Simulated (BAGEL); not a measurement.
# A workflow on SiHCl2OF (SMILES O[Si](F)(Cl)Cl)

Aim: the energy (HF/cc-pVDZ), then the energy (NEVPT2(2,2)/cc-pVDZ), then the energy (CASPT2(2,2)/cc-pVDZ) of SiHCl2OF. 

The results are computed with BAGEL 1.2.2.

1 further run of the same task is left out (set aside as unsound or not needed).

### Step 1. Starting point

SiHCl2OF: 6 atoms, total charge 0, spin state singlet. As SMILES, `O[Si](F)(Cl)Cl`. One bond was lengthened or shortened from a relaxed shape.

Bond lengths: O1–Si2 1.612 Å, Si2–F3 1.816 Å, Si2–Cl4 2.026 Å, Si2–Cl5 2.011 Å, O1–H6 0.959 Å. Angles: O1–Si2–F3 111.1°, O1–Si2–Cl4 111.7°, O1–Si2–Cl5 107.8°, F3–Si2–Cl4 106.6°, F3–Si2–Cl5 108.3°, Cl4–Si2–Cl5 111.3°, Si2–O1–H6 118.9°.

### Step 2. The energy at HF/cc-pVDZ (density fitting with svp-jkfit) (run 1)

The input, input.json:

```json
{ "bagel": [

{
  "title": "molecule",
  "basis": "cc-pvdz.json",
  "df_basis": "svp-jkfit",
  "angstrom": "false",
  "geometry": [
    { "atom": "O", "xyz": [    -1.34595554,     1.06715102,     2.03850615 ] },
    { "atom": "Si", "xyz": [     0.02825330,     0.23510461,    -0.55022967 ] },
    { "atom": "F", "xyz": [     2.99181440,    -1.37326397,     0.08390384 ] },
    { "atom": "Cl", "xyz": [    -2.12754627,    -2.19565011,    -2.57639402 ] },
    { "atom": "Cl", "xyz": [     0.78130916,     3.39189210,    -2.52896189 ] },
    { "atom": "H", "xyz": [    -2.18102552,    -0.19745370,     3.03250209 ] }
  ]
},

{
  "title": "hf"
},

{
  "title": "print",
  "file": "orbitals.molden",
  "orbitals": "true"
}

]}
```

The basis set cc-pVDZ is read from a file made from the Basis Set Exchange's data (not shown).

On the command line:

```sh
$ BAGEL_NUM_THREADS=1 BAGEL input.json > input.out
```

Standard output:

```text
* using 1 threads per process

  ===============================================================
  ===============================================================

  *** Geometry ***

  { "atom" : "O", "xyz" : [     -1.345956,      1.067151,      2.038506 ] },
  { "atom" : "Si", "xyz" : [      0.028253,      0.235105,     -0.550230 ] },
  { "atom" : "F", "xyz" : [      2.991814,     -1.373264,      0.083904 ] },
  { "atom" : "Cl", "xyz" : [     -2.127546,     -2.195650,     -2.576394 ] },
  { "atom" : "Cl", "xyz" : [      0.781309,      3.391892,     -2.528962 ] },
  { "atom" : "H", "xyz" : [     -2.181026,     -0.197454,      3.032502 ] },

  Number of auxiliary basis functions:      556

  Since a DF basis is specified, we compute 2- and 3-index integrals:
    o Being stored without compression. Storage requirement is 0.034 GB

  Number of basis functions:       87
  Number of electrons      :       66

    * METHOD: MOLECULE                             0.32

  *** RHF ***

  === Nuclear Repulsion ===
   372.6812675599

      * DIIS with orbital gradients will be used.

  === RHF iteration (cc-pvdz.json) ===
      0      -1382.77273698          0.01524194           0.12
      1      -1382.92124851          0.01088711           0.11
      2      -1383.02002177          0.00090528           0.11
      3      -1383.02104404          0.00025882           0.11
      4      -1383.02112594          0.00009268           0.11
      5      -1383.02113654          0.00003282           0.11
      6      -1383.02113804          0.00000939           0.11
      7      -1383.02113824          0.00000203           0.11
      8      -1383.02113825          0.00000075           0.11
      9      -1383.02113825          0.00000031           0.11
     10      -1383.02113825          0.00000007           0.11
     11      -1383.02113825          0.00000003           0.11
     12      -1383.02113825          0.00000001           0.12
    * SCF iteration converged.

    * Permanent dipole moment:
           (    0.918440,     0.111518,    -0.374091) a.u.

    * METHOD: HF                                   1.69

    * METHOD: PRINT                                0.02

  ===============================================================
```

Wall time 2.2 s (1 thread of Arm Neoverse V1, shared host); peak memory 0.15 GiB.

### Step 3. The energy at NEVPT2(2,2)/cc-pVDZ (density fitting with svp-jkfit) (run 2)

The input, nevpt2.json:

```json
{ "bagel": [

{
  "title": "molecule",
  "basis": "cc-pvdz.json",
  "df_basis": "svp-jkfit",
  "angstrom": false,
  "geometry": [
    { "atom": "O", "xyz": [ -1.34595554,  1.06715102,  2.03850615 ] },
    { "atom": "Si", "xyz": [  0.02825330,  0.23510461, -0.55022967 ] },
    { "atom": "F", "xyz": [  2.99181440, -1.37326397,  0.08390384 ] },
    { "atom": "Cl", "xyz": [ -2.12754627, -2.19565011, -2.57639402 ] },
    { "atom": "Cl", "xyz": [  0.78130916,  3.39189210, -2.52896189 ] },
    { "atom": "H", "xyz": [ -2.18102552, -0.19745370,  3.03250209 ] }
  ]
},
{
  "title": "hf"
},
{
  "title": "nevpt2",
  "nstate": 1,
  "nact": 2,
  "nclosed": 32,
  "active": [18, 36],
  "maxiter": 200,
  "natocc": true,
  "ncore": 17
},
{
  "title": "print",
  "file": "orbitals.molden",
  "orbitals": true
}

]}
```

The basis set cc-pVDZ is read from a file made from the Basis Set Exchange's data (not shown).

On the command line:

```sh
$ BAGEL_NUM_THREADS=1 BAGEL nevpt2.json > nevpt2.out
```

Standard output:

```text
* using 1 threads per process

  ===============================================================
  ===============================================================

  *** Geometry ***

  { "atom" : "O", "xyz" : [     -1.345956,      1.067151,      2.038506 ] },
  { "atom" : "Si", "xyz" : [      0.028253,      0.235105,     -0.550230 ] },
  { "atom" : "F", "xyz" : [      2.991814,     -1.373264,      0.083904 ] },
  { "atom" : "Cl", "xyz" : [     -2.127546,     -2.195650,     -2.576394 ] },
  { "atom" : "Cl", "xyz" : [      0.781309,      3.391892,     -2.528962 ] },
  { "atom" : "H", "xyz" : [     -2.181026,     -0.197454,      3.032502 ] },

  Number of auxiliary basis functions:      556

[... 21 lines left out ...]
    * SCF iteration converged.
[... 1 line left out ...]
    * Permanent dipole moment:
[... 28 lines left out ...]
    * Second-order optimization converged. *

     guess   0:   closed 1.                   open ..

  === FCI iteration ===

      0  0     -1383.02052939     1.04e-01      0.00
      1  0     -1383.04302725     6.38e-03      0.00
      2  0 *   -1383.04317286     2.04e-15      0.00

     * ci vector, state   0, <S^2> = 0.0000
       2.     0.9940722948
       .2    -0.1087210771

  === DF-NEVPT2 calculation ===

    * 3-index integral transformation done
    * assembly done

      NEVPT2 correlation energy:   -0.7074549013      0.19

          (+0)     -0.6018938908
          (+0)'    -0.0515732872
          (+1)     -0.0137235810
          (+1)'    -0.0000000000
          (+2)     -0.0006125407
          (-1)     -0.0350257789
          (-1)'     0.0000000000
          (-2)     -0.0046258227

      NEVPT2 total energy:       -1383.7506277576

    * METHOD: NEVPT2                              13.24

    * METHOD: PRINT                                0.02

  ===============================================================
```

It took 16 s on 1 thread of Arm Neoverse V1, shared host; peak memory 0.15 GiB.

### Step 4. The energy at CASPT2(2,2)/cc-pVDZ (density fitting with svp-jkfit) (run 3)

The input, calc.json:

```json
{ "bagel": [

{
  "title": "molecule",
  "basis": "cc-pvdz.json",
  "df_basis": "svp-jkfit",
  "geometry": [
    { "atom": "O", "xyz": [    -1.34595554,     1.06715102,     2.03850615 ] },
    { "atom": "Si", "xyz": [     0.02825330,     0.23510461,    -0.55022967 ] },
    { "atom": "F", "xyz": [     2.99181440,    -1.37326397,     0.08390384 ] },
    { "atom": "Cl", "xyz": [    -2.12754627,    -2.19565011,    -2.57639402 ] },
    { "atom": "Cl", "xyz": [     0.78130916,     3.39189210,    -2.52896189 ] },
    { "atom": "H", "xyz": [    -2.18102552,    -0.19745370,     3.03250209 ] }
  ]
},

{ "title": "hf" },

{ "title": "casscf", "nstate": 1, "nact": 2, "nclosed": 32, "active": [18, 36], "maxiter": 200, "natocc": true },

{ "title": "print", "file": "orbitals.molden", "orbitals": true },

{ "title": "smith", "method": "caspt2", "ms": true, "xms": true, "sssr": true, "shift": 0.2, "shift_imag": true, "ncore": 17 }

]}
```

The basis set cc-pVDZ is read from a file made from the Basis Set Exchange's data (not shown).

On the command line:

```sh
$ BAGEL_NUM_THREADS=1 BAGEL calc.json > calc.out
```

Standard output:

```text
* using 1 threads per process

  ===============================================================
  ===============================================================

  *** Geometry ***

  { "atom" : "O", "xyz" : [     -1.345956,      1.067151,      2.038506 ] },
  { "atom" : "Si", "xyz" : [      0.028253,      0.235105,     -0.550230 ] },
  { "atom" : "F", "xyz" : [      2.991814,     -1.373264,      0.083904 ] },
  { "atom" : "Cl", "xyz" : [     -2.127546,     -2.195650,     -2.576394 ] },
  { "atom" : "Cl", "xyz" : [      0.781309,      3.391892,     -2.528962 ] },
  { "atom" : "H", "xyz" : [     -2.181026,     -0.197454,      3.032502 ] },

  Number of auxiliary basis functions:      556

[... 21 lines left out ...]
    * SCF iteration converged.
[... 1 line left out ...]
    * Permanent dipole moment:
[... 27 lines left out ...]
    * Second-order optimization converged. *
[... 9 lines left out ...]
     * ci vector, state   0, <S^2> = 0.0000
[... 16 lines left out ...]
    * Zeroth order energy : state  0       -1.4824175385
[... 4 lines left out ...]
       #      aibj      arbs      arbi      airj      risj      airs      arst      rist         Etot      error   time
[... 10 lines left out ...]
      ------------------------------------------------------------------------------------------------------------------

    * CASPT2 energy : state  0    -1383.7533383175
        w/o shift correction      -1383.7503609941
        reference weight              0.8239022004

    * METHOD: SMITH                                0.95

  ===============================================================
```

Wall time 17 s (1 thread of Arm Neoverse V1, shared host); peak memory 0.24 GiB.

### Step 5. Outcome

| quantity | value |
| --- | --- |
| run 1, HF/cc-pVDZ: total energy | -1383.02114 Eh |
| run 1, HF/cc-pVDZ: dipole moment | 2.54 D |
| run 1, HF/cc-pVDZ: HOMO energy | -13.20 eV |
| run 1, HF/cc-pVDZ: LUMO energy | 3.65 eV |
| run 1, HF/cc-pVDZ: HOMO–LUMO gap | 16.85 eV |
| run 2, NEVPT2(2,2)/cc-pVDZ: total energy | -1383.75063 Eh |
| run 3, CASPT2(2,2)/cc-pVDZ: total energy | -1383.75334 Eh |
